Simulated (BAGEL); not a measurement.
# C2H2BN (SMILES B[C]C#N): levels of theory compared

Wanted: a comparison of 3 runs (ROHF/6-31G*, UHF/6-31G*, ROHF/def2-SVPD) of C2H2BN. 

The results are computed with BAGEL 1.2.2.

## 1. Starting point

C2H2BN has 6 atoms, charge 0, and is taken as a triplet. As SMILES, `B[C]C#N`. The B1–H5 distance was set to 2.110 Å, away from the relaxed value. At this shape the atoms don't form one bonded unit as the SMILES string has it.

Bond lengths: B1–C2 1.467 Å, C2–C3 1.297 Å, C3–N4 1.187 Å, B1–H6 1.173 Å. Angles: B1–C2–C3 179.7°, C2–C3–N4 179.9°, C2–B1–H6 120.3°.

## 2. The energy at ROHF/6-31G(d) (density fitting with qzvpp-jkfit, spherical functions) (run 1)

Contents of job.json:

```json
{ "bagel" : [

{
  "title" : "molecule",
  "basis" : "6-31gs.json",
  "df_basis" : "qzvpp-jkfit",
  "angstrom" : true,
  "geometry" : [
    { "atom" : "B", "xyz" : [      -0.238852,       0.793751,       0.663674 ] },
    { "atom" : "C", "xyz" : [       0.484558,      -0.460789,       0.895804 ] },
    { "atom" : "C", "xyz" : [       1.123078,      -1.569569,       1.107834 ] },
    { "atom" : "N", "xyz" : [       1.705298,      -2.585939,       1.301094 ] },
    { "atom" : "H", "xyz" : [      -0.992760,       1.252310,      -1.252840 ] },
    { "atom" : "H", "xyz" : [      -0.405922,       1.551191,       1.543454 ] }
  ]
},

{
  "title" : "rohf",
  "nopen" : 2
},

{
  "title" : "print",
  "file" : "orbitals.molden",
  "orbitals" : true
}

]}
```

The basis set 6-31G* is read from a file made from the Basis Set Exchange's data (not shown).

On the command line:

```bash
$ BAGEL_NUM_THREADS=1 BAGEL job.json > job.out
```

The log of the run:

```text
* using 1 threads per process

  ===============================================================
  ===============================================================

  *** Geometry ***

  { "atom" : "B", "xyz" : [     -0.451365,      1.499972,      1.254162 ] },
  { "atom" : "C", "xyz" : [      0.915682,     -0.870765,      1.692824 ] },
  { "atom" : "C", "xyz" : [      2.122310,     -2.966056,      2.093503 ] },
  { "atom" : "N", "xyz" : [      3.222546,     -4.886716,      2.458711 ] },
  { "atom" : "H", "xyz" : [     -1.876045,      2.366523,     -2.367524 ] },
  { "atom" : "H", "xyz" : [     -0.767081,      2.931326,      2.916705 ] },

  Number of auxiliary basis functions:      338

  Since a DF basis is specified, we compute 2- and 3-index integrals:
    o Being stored without compression. Storage requirement is 0.010 GB

  Number of basis functions:       60
  Number of electrons      :       26

    * METHOD: MOLECULE                             0.07

  *** Open-shell HF ***

  === Nuclear Repulsion ===
    72.8547325388

      * DIIS with orbital gradients will be used.

  === ROHF iteration (6-31gs.json) ===
      0       -155.56462058          0.04505918           0.02
      1       -155.60059002          0.04975406           0.03
      2       -155.57967033          0.05262483           0.03
      3       -155.77412684          0.00461730           0.03
      4       -155.77680589          0.00258862           0.03
      5       -155.77996238          0.00194854           0.02
      6       -155.78320786          0.00102532           0.03
      7       -155.78440621          0.00025391           0.03
      8       -155.78527342          0.00015894           0.02
      9       -155.78513270          0.00010008           0.02
     10       -155.78519483          0.00006903           0.03
     11       -155.78517934          0.00003229           0.03
     12       -155.78519207          0.00001428           0.03
     13       -155.78520283          0.00000865           0.03
     14       -155.78520833          0.00000292           0.03
     15       -155.78520541          0.00000208           0.03
     16       -155.78520553          0.00000135           0.03
     17       -155.78520541          0.00000068           0.03
     18       -155.78520548          0.00000045           0.03
     19       -155.78520542          0.00000021           0.02
     20       -155.78520544          0.00000006           0.03
     21       -155.78520545          0.00000004           0.03
     22       -155.78520545          0.00000002           0.03
     23       -155.78520545          0.00000001           0.03
    * SCF iteration converged.

    * S^2 (ROHF) is 2.0000

    * Permanent dipole moment:
           (    0.277003,    -0.724319,    -0.377101) a.u.

    * METHOD: ROHF                                 0.70

    * METHOD: PRINT                                0.00

  ===============================================================
```

Wall time 0.98 s (1 thread of AMD EPYC 9R45 (Zen 5), shared host).

## 3. A single-point energy at UHF/6-31G(d) (density fitting with qzvpp-jkfit, spherical functions) (run 2)

Contents of job.json:

```json
{ "bagel": [

{
  "title": "molecule",
  "basis": "6-31gs.json",
  "df_basis": "qzvpp-jkfit",
  "angstrom": true,
  "geometry": [
    { "atom": "B", "xyz": [      -0.238852,       0.793751,       0.663674 ] },
    { "atom": "C", "xyz": [       0.484558,      -0.460789,       0.895804 ] },
    { "atom": "C", "xyz": [       1.123078,      -1.569569,       1.107834 ] },
    { "atom": "N", "xyz": [       1.705298,      -2.585939,       1.301094 ] },
    { "atom": "H", "xyz": [      -0.992760,       1.252310,      -1.252840 ] },
    { "atom": "H", "xyz": [      -0.405922,       1.551191,       1.543454 ] }
  ]
},

{
  "title": "uhf",
  "nopen": 2
},

{
  "title": "print",
  "file": "orbitals.molden",
  "orbitals": true
}

]}
```

The basis set 6-31G* is read from a file made from the Basis Set Exchange's data (not shown).

On the command line:

```bash
$ BAGEL_NUM_THREADS=1 BAGEL job.json > job.out
```

The log of the run:

```text
* using 1 threads per process

  ===============================================================
  ===============================================================

  *** Geometry ***

  { "atom" : "B", "xyz" : [     -0.451365,      1.499972,      1.254162 ] },
  { "atom" : "C", "xyz" : [      0.915682,     -0.870765,      1.692824 ] },
  { "atom" : "C", "xyz" : [      2.122310,     -2.966056,      2.093503 ] },
  { "atom" : "N", "xyz" : [      3.222546,     -4.886716,      2.458711 ] },
  { "atom" : "H", "xyz" : [     -1.876045,      2.366523,     -2.367524 ] },
  { "atom" : "H", "xyz" : [     -0.767081,      2.931326,      2.916705 ] },

  Number of auxiliary basis functions:      338

  Since a DF basis is specified, we compute 2- and 3-index integrals:
    o Being stored without compression. Storage requirement is 0.010 GB

  Number of basis functions:       60
  Number of electrons      :       26

    * METHOD: MOLECULE                             0.08

  *** Open-shell HF ***

  === Nuclear Repulsion ===
    72.8547325388

      * DIIS with orbital gradients will be used.

  === UHF iteration (6-31gs.json) ===
      0       -155.56462058          0.04505918           0.03
      1       -155.64014559          0.04730686           0.03
      2       -155.66678036          0.04620690           0.03
      3       -155.81241160          0.00350699           0.03
      4       -155.82489148          0.00169389           0.03
      5       -155.83293957          0.00113747           0.03
      6       -155.83968645          0.00089041           0.03
      7       -155.84382791          0.00057528           0.03
      8       -155.84536930          0.00027484           0.03
      9       -155.84564536          0.00007074           0.03
     10       -155.84565704          0.00003143           0.03
     11       -155.84565910          0.00001957           0.03
     12       -155.84565988          0.00001266           0.03
     13       -155.84566023          0.00000504           0.03
     14       -155.84566028          0.00000250           0.03
     15       -155.84566029          0.00000133           0.03
     16       -155.84566029          0.00000070           0.03
     17       -155.84566029          0.00000034           0.03
     18       -155.84566029          0.00000019           0.03
     19       -155.84566029          0.00000013           0.03
     20       -155.84566029          0.00000007           0.03
     21       -155.84566029          0.00000004           0.03
     22       -155.84566029          0.00000003           0.03
     23       -155.84566029          0.00000002           0.03
     24       -155.84566029          0.00000001           0.03
    * SCF iteration converged.

    * S^2 (UHF) is 2.7721

    * Permanent dipole moment:
           (    0.355585,    -0.738195,    -0.112915) a.u.

    * METHOD: UHF                                  0.75

    * METHOD: PRINT                                0.00

  ===============================================================
```

Wall time 1.1 s (1 thread of AMD EPYC 9R45 (Zen 5), shared host).

## 4. A single-point energy at ROHF/def2-SVPD (density fitting with qzvpp-jkfit) (run 3)

Contents of input.json:

```json
{ "bagel" : [

{
  "title" : "molecule",
  "basis" : "def2-svpd.json",
  "df_basis" : "qzvpp-jkfit",
  "angstrom" : true,
  "geometry" : [
    { "atom" : "B", "xyz" : [   -0.238852,    0.793751,    0.663674 ] },
    { "atom" : "C", "xyz" : [    0.484558,   -0.460789,    0.895804 ] },
    { "atom" : "C", "xyz" : [    1.123078,   -1.569569,    1.107834 ] },
    { "atom" : "N", "xyz" : [    1.705298,   -2.585939,    1.301094 ] },
    { "atom" : "H", "xyz" : [   -0.992760,    1.252310,   -1.252840 ] },
    { "atom" : "H", "xyz" : [   -0.405922,    1.551191,    1.543454 ] }
  ]
},
{
  "title" : "rohf",
  "nopen" : 2
},
{
  "title" : "print",
  "file" : "orbitals.molden",
  "orbitals" : true
}

]}
```

The basis set def2-SVPD is read from a file made from the Basis Set Exchange's data (not shown).

On the command line:

```bash
$ BAGEL_NUM_THREADS=1 BAGEL input.json > input.out
```

The log of the run:

```text
* using 1 threads per process

  ===============================================================
  ===============================================================

  *** Geometry ***

  { "atom" : "B", "xyz" : [     -0.451365,      1.499972,      1.254162 ] },
  { "atom" : "C", "xyz" : [      0.915682,     -0.870765,      1.692824 ] },
  { "atom" : "C", "xyz" : [      2.122310,     -2.966056,      2.093503 ] },
  { "atom" : "N", "xyz" : [      3.222546,     -4.886716,      2.458711 ] },
  { "atom" : "H", "xyz" : [     -1.876045,      2.366523,     -2.367524 ] },
  { "atom" : "H", "xyz" : [     -0.767081,      2.931326,      2.916705 ] },

  Number of auxiliary basis functions:      338

  Since a DF basis is specified, we compute 2- and 3-index integrals:
    o Being stored without compression. Storage requirement is 0.025 GB

  Number of basis functions:       96
  Number of electrons      :       26

    * METHOD: MOLECULE                             0.10

  *** Open-shell HF ***

  === Nuclear Repulsion ===
    72.8547325388

      * DIIS with orbital gradients will be used.

  === ROHF iteration (def2-svpd.json) ===
      0       -155.51896577          0.02431968           0.05
      1       -155.58843118          0.02161242           0.05
      2       -155.59348507          0.02177344           0.05
      3       -155.65701440          0.00296163           0.05
      4       -155.66005168          0.00188033           0.05
      5       -155.66326258          0.00135689           0.05
      6       -155.66554832          0.00041395           0.05
      7       -155.66709354          0.00019896           0.05
      8       -155.66717634          0.00012111           0.05
      9       -155.66717444          0.00006604           0.05
     10       -155.66716477          0.00003141           0.05
     11       -155.66721364          0.00001966           0.05
     12       -155.66721985          0.00001021           0.05
     13       -155.66722514          0.00000309           0.05
     14       -155.66722508          0.00000074           0.05
     15       -155.66722380          0.00000047           0.05
     16       -155.66722386          0.00000023           0.05
     17       -155.66722387          0.00000013           0.05
     18       -155.66722391          0.00000009           0.05
     19       -155.66722391          0.00000005           0.05
     20       -155.66722392          0.00000003           0.05
     21       -155.66722392          0.00000002           0.06
     22       -155.66722392          0.00000000           0.05
    * SCF iteration converged.

    * S^2 (ROHF) is 2.0000

    * Permanent dipole moment:
           (    0.270345,    -0.721267,    -0.396290) a.u.

    * METHOD: ROHF                                 1.22

    * METHOD: PRINT                                0.01

  ===============================================================
```

Wall time 1.6 s (1 thread of AMD EPYC 9R45 (Zen 5), shared host); peak memory 0.09 GiB.

## 5. All runs side by side

```
run                                                                level  energy (Eh)  dipole moment (D)   ⟨S²⟩  wall time
  1  ROHF/6-31G* (density fitting with qzvpp-jkfit, spherical functions)  -155.785205               2.19  2.000     0.98 s
  2   UHF/6-31G* (density fitting with qzvpp-jkfit, spherical functions)  -155.845660               2.10  2.772      1.1 s
  3                    ROHF/def2-SVPD (density fitting with qzvpp-jkfit)  -155.667224               2.20  2.000      1.6 s
```

## 6. Outcome

| quantity | value |
| --- | --- |
| run 3: total energy | -155.66722 Eh |
| run 3: dipole moment | 2.20 D |
| run 3: ⟨S²⟩ | 2.000 |

The dipole moment runs from 2.10 D (UHF/6-31G*) to 2.20 D (ROHF/def2-SVPD). The two ends differ in method and basis. Spin contamination of the reference: run 2 ⟨S²⟩ = 2.77. Values this far off mean a mixture of spin states, so those rows aren't the state named. All runs together took 3.6 s, the longest 1.6 s.
